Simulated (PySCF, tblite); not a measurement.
# C2H13AlGeN2: geometry, infrared bands and NMR shifts

Aim: predict the infrared bands and NMR shifts of C2H13AlGeN2 (`[CH3][Ge@@H]([NH2])[CH2][AlH2-][NH3+]`).

The runs use tblite 0.8.0 and PySCF 2.14.0, with density-fitted response routines of our own; the level of theory stands in each step. All values are computed, except where a source is named. Atoms are numbered from 0 throughout.

### Step 1. The molecule as given

19 atoms, charge 0, multiplicity 1; geometry from: force field or distance geometry start.

Bonds of the start (Å): C0–Ge1 1.93, Ge1–N2 1.84, Ge1–C3 1.95, C3–Al4 1.99, Al4–N5 1.90, C0–H6 1.11, C0–H7 1.11, C0–H8 1.10, Ge1–H9 1.57, N2–H10 1.03, N2–H11 1.04, C3–H12 1.08, C3–H13 1.11, Al4–H14 1.60, Al4–H15 1.59, N5–H16 1.05, N5–H17 1.03, N5–H18 1.04.

### Step 2. Geometry optimisation with GFN2-xTB

The job: settings as JSON, then the geometry in Å.

```
{"job": {"kind": "relax", "xc": "GFN2-xTB", "basis": "xTB"}, "charge": 0, "multiplicity": 1}
C     -1.466300     1.742700    -0.423500
Ge    -1.284000    -0.035200     0.295600
N     -2.875500    -0.958200     0.381400
C      0.067700    -1.071700    -0.653800
Al     1.751900    -0.917200     0.393500
N      2.608200     0.749000     0.062500
H     -2.338900     1.757600    -1.106400
H     -0.569800     1.944400    -1.039600
H     -1.533400     2.464500     0.405800
H     -0.774700     0.071900     1.781000
H     -2.794100    -1.838800     0.909100
H     -3.380600    -1.039700    -0.522200
H      0.250500    -0.671400    -1.644200
H     -0.204200    -2.143500    -0.709800
H      1.420200    -1.077300     1.948300
H      2.715400    -2.089000    -0.090100
H      2.761400     0.853200    -0.966100
H      2.088800     1.550300     0.458100
H      3.547600     0.717700     0.513000
```

Started as:

```console
> OMP_NUM_THREADS=1 python probes_run.py task.json out
```

One launch serves the whole session: the jobs run in the order shown.

What it wrote:

```text
step      E/eV     max force
  0    -536.17093    2.883
  1    -536.41884    1.992
  2    -536.61216    0.803
  3    -536.68291    0.653
  4    -536.73362    0.579
  5    -536.75738    0.485
  6    -536.78071    0.435
  7    -536.79861    0.309
  8    -536.81037    0.270
  9    -536.81886    0.304
 10    -536.82866    0.306
 11    -536.83874    0.326
 12    -536.84806    0.328
 13    -536.85499    0.165
 14    -536.85946    0.135
 15    -536.86277    0.167
 16    -536.86571    0.195
 17    -536.86816    0.121
 18    -536.87013    0.100
 19    -536.87210    0.115
 20    -536.87477    0.195
 21    -536.87815    0.201
 22    -536.88145    0.157
 23    -536.88401    0.104
 24    -536.88601    0.116
 25    -536.88806    0.149
 26    -536.89025    0.111
 27    -536.89201    0.086
 28    -536.89335    0.084
 29    -536.89475    0.104
 30    -536.89627    0.104
 31    -536.89747    0.072
 32    -536.89815    0.059
 33    -536.89860    0.056
 34    -536.89916    0.068
 35    -536.90004    0.094
 36    -536.90120    0.111
 37    -536.90241    0.090
 38    -536.90349    0.095
 39    -536.90449    0.087
 40    -536.90544    0.072
 41    -536.90630    0.079
 42    -536.90700    0.074
 43    -536.90756    0.068
 44    -536.90808    0.066
 45    -536.90859    0.063
 46    -536.90906    0.054
 47    -536.90949    0.047
 48    -536.90995    0.053
 49    -536.91051    0.063
 50    -536.91126    0.087
 51    -536.91218    0.085
 52    -536.91310    0.061
 53    -536.91387    0.066
 54    -536.91452    0.057
 55    -536.91517    0.075
 56    -536.91586    0.070
 57    -536.91648    0.051
 58    -536.91698    0.039
 59    -536.91744    0.058
 60    -536.91802    0.085
 61    -536.91885    0.097
 62    -536.92000    0.078
 63    -536.92115    0.077
 64    -536.92201    0.066
 65    -536.92282    0.085
 66    -536.92389    0.090
 67    -536.92493    0.075
 68    -536.92569    0.054
 69    -536.92615    0.055
 70    -536.92685    0.068
 71    -536.92767    0.090
 72    -536.92854    0.087
 73    -536.92940    0.069
 74    -536.93042    0.070
 75    -536.93167    0.095
 76    -536.93303    0.105
 77    -536.93386    0.106
 78    -536.93501    0.084
 79    -536.93588    0.085
 80    -536.93857    0.183
 81    -536.94019    0.160
 82    -536.94214    0.100
 83    -536.94380    0.074
 84    -536.94464    0.072
 85    -536.94656    0.083
 86    -536.94759    0.176
 87    -536.94974    0.110
 88    -536.95163    0.099
 89    -536.95522    0.119
 90    -536.95673    0.103
 91    -536.95893    0.099
 92    -536.96072    0.109
 93    -536.96266    0.120
 94    -536.96513    0.104
 95    -536.96664    0.107
 96    -536.96842    0.114
 97    -536.97017    0.101
 98    -536.97212    0.147
 99    -536.97382    0.135
100    -536.97553    0.075
101    -536.97668    0.083
102    -536.97772    0.073
103    -536.97873    0.088
104    -536.98040    0.094
105    -536.98283    0.103
106    -536.98523    0.195
107    -536.98817    0.142
108    -536.99013    0.095
109    -536.99179    0.092
110    -536.99292    0.058
111    -536.99422    0.082
112    -536.99508    0.076
113    -536.99564    0.055
114    -536.99605    0.053
115    -536.99649    0.066
116    -536.99709    0.096
117    -536.99804    0.098
118    -536.99908    0.076
119    -537.00004    0.075
120    -537.00089    0.073
121    -537.00181    0.075
122    -537.00271    0.086
123    -537.00352    0.062
124    -537.00418    0.071
125    -537.00489    0.070
126    -537.00581    0.060
127    -537.00695    0.074
128    -537.00813    0.084
129    -537.00792    0.197
130    -537.00978    0.093
131    -537.01042    0.062
132    -537.01143    0.079
133    -537.01197    0.063
134    -537.01265    0.050
135    -537.01319    0.070
136    -537.01354    0.075
137    -537.01373    0.035
138    -537.01391    0.033
139    -537.01416    0.029
140    -537.01430    0.031
141    -537.01452    0.041
142    -537.01471    0.043
143    -537.01495    0.038
144    -537.01525    0.044
145    -537.01557    0.045
146    -537.01584    0.035
147    -537.01601    0.028
148    -537.01615    0.028
149    -537.01629    0.028
150    -537.01645    0.031
151    -537.01662    0.029
152    -537.01678    0.031
153    -537.01695    0.037
154    -537.01717    0.044
155    -537.01742    0.046
156    -537.01767    0.035
157    -537.01785    0.041
158    -537.01798    0.024
159    -537.01807    0.022
160    -537.01815    0.017
161    -537.01820    0.015
162    -537.01828    0.020
163    -537.01837    0.019
164    -537.01844    0.017
165    -537.01849    0.016
166    -537.01855    0.015
167    -537.01860    0.017
168    -537.01865    0.017
169    -537.01869    0.017
170    -537.01874    0.017
171    -537.01882    0.020
172    -537.01893    0.020
173    -537.01908    0.026
174    -537.01923    0.022
175    -537.01935    0.029
176    -537.01940    0.037
177    -537.01953    0.024
178    -537.01963    0.023
179    -537.01977    0.028
180    -537.01989    0.021
181    -537.01999    0.020
182    -537.02010    0.023
183    -537.02022    0.024
184    -537.02035    0.024
185    -537.02050    0.030
186    -537.02064    0.028
187    -537.02074    0.021
188    -537.02081    0.013
189    -537.02085    0.017
190    -537.02087    0.011
191    -537.02089    0.009
```

The steps of the relaxation: (not every step is listed)

```tsv
step	energy from step 0 (eV)	largest force (eV/Å)
0	0.0000	2.8831
1	-0.2479	1.9920
2	-0.4412	0.8027
3	-0.5120	0.6530
4	-0.5627	0.5785
5	-0.5865	0.4850
6	-0.6098	0.4353
7	-0.6277	0.3088
8	-0.6394	0.2697
25	-0.7171	0.1490
42	-0.7361	0.0737
59	-0.7465	0.0579
76	-0.7621	0.1052
93	-0.7917	0.1196
110	-0.8220	0.0585
127	-0.8360	0.0741
144	-0.8443	0.0445
161	-0.8473	0.0153
178	-0.8487	0.0233
186	-0.8497	0.0277
187	-0.8498	0.0210
188	-0.8499	0.0127
189	-0.8499	0.0165
190	-0.8499	0.0112
191	-0.8500	0.0087
```

Close pairs (by a distance rule), those that changed most:

```tsv
bond	before (Å)	after (Å)	change (Å)
Al4–N5	1.902	2.052	+0.149
C0–Ge1	1.926	1.983	+0.057
Ge1–H9	1.574	1.533	-0.041
Ge1–C3	1.950	1.989	+0.039
Al4–H14	1.598	1.563	-0.035
Al4–H15	1.592	1.565	-0.028
N2–H11	1.038	1.011	-0.027
N5–H16	1.045	1.018	-0.027
```

The final coordinates are the input of the step that follows.

### Step 3. Infrared spectrum with GFN2-xTB

The job: settings as JSON, then the geometry in Å.

```
{"job": {"kind": "ir", "xc": "GFN2-xTB", "basis": "xTB"}, "charge": 0, "multiplicity": 1}
C     -1.103471     1.574285    -0.867508
Ge    -1.194823     0.020440     0.361910
N     -2.978674    -0.400740     0.471300
C      0.056319    -1.440410    -0.144198
Al     2.032886    -1.118163    -0.336470
N      2.217955     0.680505     0.633188
H     -0.708437     1.276862    -1.835050
H     -0.471403     2.368073    -0.476049
H     -2.095487     1.989074    -1.014237
H     -0.904897     0.507900     1.786258
H     -3.214923    -1.163967     1.090858
H     -3.432883    -0.577893    -0.414915
H     -0.324176    -1.836747    -1.098505
H     -0.109410    -2.255564     0.576863
H      2.991567    -1.947671     0.578316
H      2.559175    -0.653321    -1.734638
H      1.628569     1.363241     0.160430
H      1.874086     0.581941     1.586527
H      3.168223     1.041404     0.668459
```

What it wrote:

```text
mode    cm-1     km/mol
  1     -52.5      0.25
  2      31.7     18.15
  3      51.6      3.53
  4      82.9      7.71
  5     114.8      1.64
  6     124.2      2.41
  7     157.3     12.55
  8     164.7      8.73
  9     178.8     11.04
 10     197.7     23.90
 11     243.6      7.44
 12     302.3      0.72
 13     355.9     14.39
 14     382.7     12.26
 15     453.5     14.16
 16     471.8      4.71
 17     541.2    191.22
 18     553.8    176.52
 19     570.0     74.42
 20     611.4    110.79
 21     638.2     95.55
 22     645.3     45.33
 23     659.4    522.64
 24     688.0    206.79
 25     762.6    705.87
 26     772.9     10.12
 27     802.9    137.82
 28     809.7     85.37
 29     924.6     13.51
 30    1011.8    133.05
 31    1216.3    232.27
 32    1329.7      4.19
 33    1417.3      1.00
 34    1468.9     14.59
 35    1475.4     31.58
 36    1477.9     47.16
 37    1482.0      7.92
 38    1507.3     26.93
 39    1688.7    369.97
 40    1695.3    401.27
 41    1779.8    643.34
 42    2829.9     77.22
 43    2849.9     35.74
 44    3001.0     53.53
 45    3019.5     25.07
 46    3038.0     24.36
 47    3357.6     24.24
 48    3363.1     17.92
 49    3384.0     12.76
 50    3412.0      1.99
 51    3437.0      5.67
```

Which atoms move in the most intense modes:

```tsv
cm⁻¹	km/mol	atoms
541	191.2	N2 31 %
659	522.6	H14 28 %, H15 26 %, Al4 11 %
688	206.8	H9 39 %, H10 30 %
763	705.9	H14 37 %, H15 33 %, Al4 10 %
1216	232.3	H16 29 %, H17 28 %, H18 27 %, N5 16 %
1689	370.0	H15 96 %
1695	401.3	H14 96 %
1780	643.3	H9 98 %
```

### Step 4. NMR shieldings: PBE0/pcSseg-1

The job, as its differences from that of step 3:

```diff
@@ -1,2 +1,2 @@
-{"job": {"kind": "ir", "xc": "GFN2-xTB", "basis": "xTB"}, "charge": 0, "multiplicity": 1}
+{"job": {"kind": "nmr", "xc": "PBE0", "basis": "pcSseg-1"}, "charge": 0, "multiplicity": 1}
 C     -1.103471     1.574285    -0.867508
```

Method: GIAO PBE0/pcSseg-1 NMR shielding, non-relativistic, gas phase.

What it wrote:

```text
coarse grid: 66504 points
cycle   1  E = -2512.0166556609  dE = -6.079e-01  |g| = 1.050e+00  |ddm| = 3.770e+00
cycle   2  E = -2511.9517850461  dE =  6.487e-02  |g| = 1.160e+00  |ddm| = 1.378e+00
cycle   3  E = -2512.1534849039  dE = -2.017e-01  |g| = 1.112e-01  |ddm| = 8.544e-01
cycle   4  E = -2512.1557219557  dE = -2.237e-03  |g| = 4.473e-02  |ddm| = 1.117e-01
cycle   5  E = -2512.1561142048  dE = -3.922e-04  |g| = 8.734e-03  |ddm| = 4.004e-02
cycle   6  E = -2512.1561318081  dE = -1.760e-05  |g| = 2.232e-03  |ddm| = 1.022e-02
cycle   7  E = -2512.1561329495  dE = -1.141e-06  |g| = 7.589e-04  |ddm| = 2.683e-03
final grid: 139168 points
cycle   8  E = -2512.1561304905  dE = -5.759e-09  |g| = 9.973e-04  |ddm| = 2.954e-03
cycle   9  E = -2512.1561301883  dE =  3.022e-07  |g| = 1.468e-03  |ddm| = 2.286e-03
cycle  10  E = -2512.1561307504  dE = -5.621e-07  |g| = 7.596e-05  |ddm| = 1.368e-03
cycle  11  E = -2512.1561307516  dE = -1.280e-09  |g| = 1.790e-05  |ddm| = 8.195e-05
cycle  12  E = -2512.1561307517  dE = -5.184e-11  |g| = 3.270e-06  |ddm| = 1.595e-05
converged SCF energy = -2512.1561307517

GIAO shielding tensors (ppm)
atom      isotropic    diamagn.    paramagn.     s11        s22        s33       span
  0 C      187.022     253.330     -66.307    174.740    187.962    198.364     23.624
  1 Ge    1328.377    2757.711   -1429.334   1164.628   1395.748   1424.756    260.129
  2 N      249.745     317.910     -68.165    218.276    253.423    277.536     59.260
  3 C      185.517     255.751     -70.234    165.455    187.626    203.470     38.015
  4 Al     415.011     795.317    -380.306    398.992    410.808    435.231     36.239
  5 N      232.968     318.563     -85.595    217.197    235.718    245.988     28.790
  6 H       31.264      32.392      -1.129     26.510     29.349     37.931     11.421
  7 H       31.698      32.082      -0.383     26.846     29.284     38.966     12.120
  8 H       31.248      29.841       1.408     25.442     28.847     39.456     14.015
  9 H       26.882      31.720      -4.837     19.792     23.443     37.413     17.621
 10 H       31.960      31.305       0.655     23.559     27.643     44.679     21.120
 11 H       31.929      31.684       0.245     24.161     28.422     43.203     19.041
 12 H       32.040      32.396      -0.356     27.195     29.745     39.180     11.985
 13 H       31.746      31.935      -0.189     26.318     29.487     39.433     13.115
 14 H       27.535      29.464      -1.929     24.196     25.514     32.897      8.701
 15 H       27.585      30.009      -2.423     24.817     25.409     32.531      7.714
 16 H       29.543      33.586      -4.043     21.890     27.580     39.159     17.268
 17 H       29.427      31.933      -2.506     23.204     27.657     37.419     14.215
 18 H       29.708      28.423       1.285     23.541     24.163     41.418     17.877
```

Run time: 33 s. Hardware: 1 thread of Arm Neoverse V2, shared host; peak memory 1 GiB.

Shifts follow as δ = σ(reference) − σ, with reference shieldings (ppm) from runs at the same level and on the same kind of geometry: 1H TMS 31.72, 13C TMS 186.9, 15N NH3 267.7, 73Ge GeMe4 1331, 27Al AlH4- 490.0. The references are single molecules in the gas phase, so shifts against H2O, NH3, PH3, H3PO4 or CFCl3 are not on the usual liquid scales and can be off by tens of ppm. Shifts against hydride references such as AlH4− lie on their own scale. Atoms listed in one row are averaged.

```tsv
atoms	environment	σ (ppm)	δ (ppm)
C3	sp3 CH2 bonded to Al and Ge	185.5	1.4
C0	methyl carbon bonded to Ge	187.0	-0.1
H9	hydrogen on a germanium bonded to 2 C, N	26.88	4.83
H14	hydrogen on an aluminium bonded to C, N	27.54	4.18
H15	hydrogen on an aluminium bonded to C, N	27.59	4.13
H16, H17, H18	hydrogen on a donor nitrogen of a Lewis adduct	29.56	2.16
H6, H7, H8	hydrogen on a methyl carbon bonded to Ge	31.40	0.31
H13	hydrogen on an sp3 CH2 bonded to Al and Ge	31.75	-0.03
H10, H11	hydrogen on a nitrogen bonded to Ge	31.94	-0.23
H12	hydrogen on an sp3 CH2 bonded to Al and Ge	32.04	-0.32
Ge1	germanium bonded to 2 C, N, H	1328	3
N5	donor nitrogen of a Lewis adduct	233.0	34.8
N2	nitrogen bonded to Ge, 2 H	249.7	18.0
Al4	aluminium bonded to C, N, 2 H	415.0	75.0
```

Charges from the same density, by scheme (e):

```tsv
atoms	Mulliken	IAO	Hirshfeld	ESP fit
C0	-0.58	-0.69	-0.21	-0.67
Ge1	0.67	0.88	0.39	0.90
N2	-0.67	-0.80	-0.34	-1.07
C3	-0.87	-0.88	-0.32	-0.81
Al4	0.80	0.62	0.33	0.82
N5	-0.49	-0.60	-0.16	-0.65
```

Mayer bond orders: C0–Ge1 0.97, Ge1–N2 0.96, Ge1–C3 0.97, C3–Al4 0.74, Al4–N5 0.36.

### Step 5. What came out

| quantity | value |
| --- | --- |
| strongest single infrared mode (GFN2-xTB) | 763 cm⁻¹, 706 km/mol |
| zero-point energy (GFN2-xTB) | 88.0 kcal/mol |
| 13C shifts against TMS (PBE0/pcSseg-1) | 1.4, -0.1 ppm |
| 1H shifts against TMS (PBE0/pcSseg-1, means over atoms taken as alike) | 4.83, 4.18, 4.13, 2.16, 0.31, -0.03, -0.23, -0.32 ppm |
| 73Ge shifts against GeMe4 (PBE0/pcSseg-1) | 3 ppm |
| 15N shifts against NH3 (PBE0/pcSseg-1) | 34.8, 18.0 ppm |
| 27Al shifts against AlH4- (PBE0/pcSseg-1) | 75.0 ppm |

**Reading.** The optimisation took 191 steps and gained 0.850 eV; among the close pairs (by a distance rule), Al4–N5 changed most, from 1.902 to 2.052 Å. The lowest mode is imaginary (52i cm⁻¹), so the xTB geometry is not a minimum. The strongest single mode, at 763 cm⁻¹, is carried by H14, H15, Al4. Unscaled tight-binding wavenumbers are off by several per cent, some by more. Its intensities can rank the bands wrongly. At PBE0/pcSseg-1: The largest span, 260 ppm, is at Ge1, where the paramagnetic term is -1429 ppm. Spin-orbit coupling is left out, which matters for shieldings and couplings at and beside the heavy atoms.
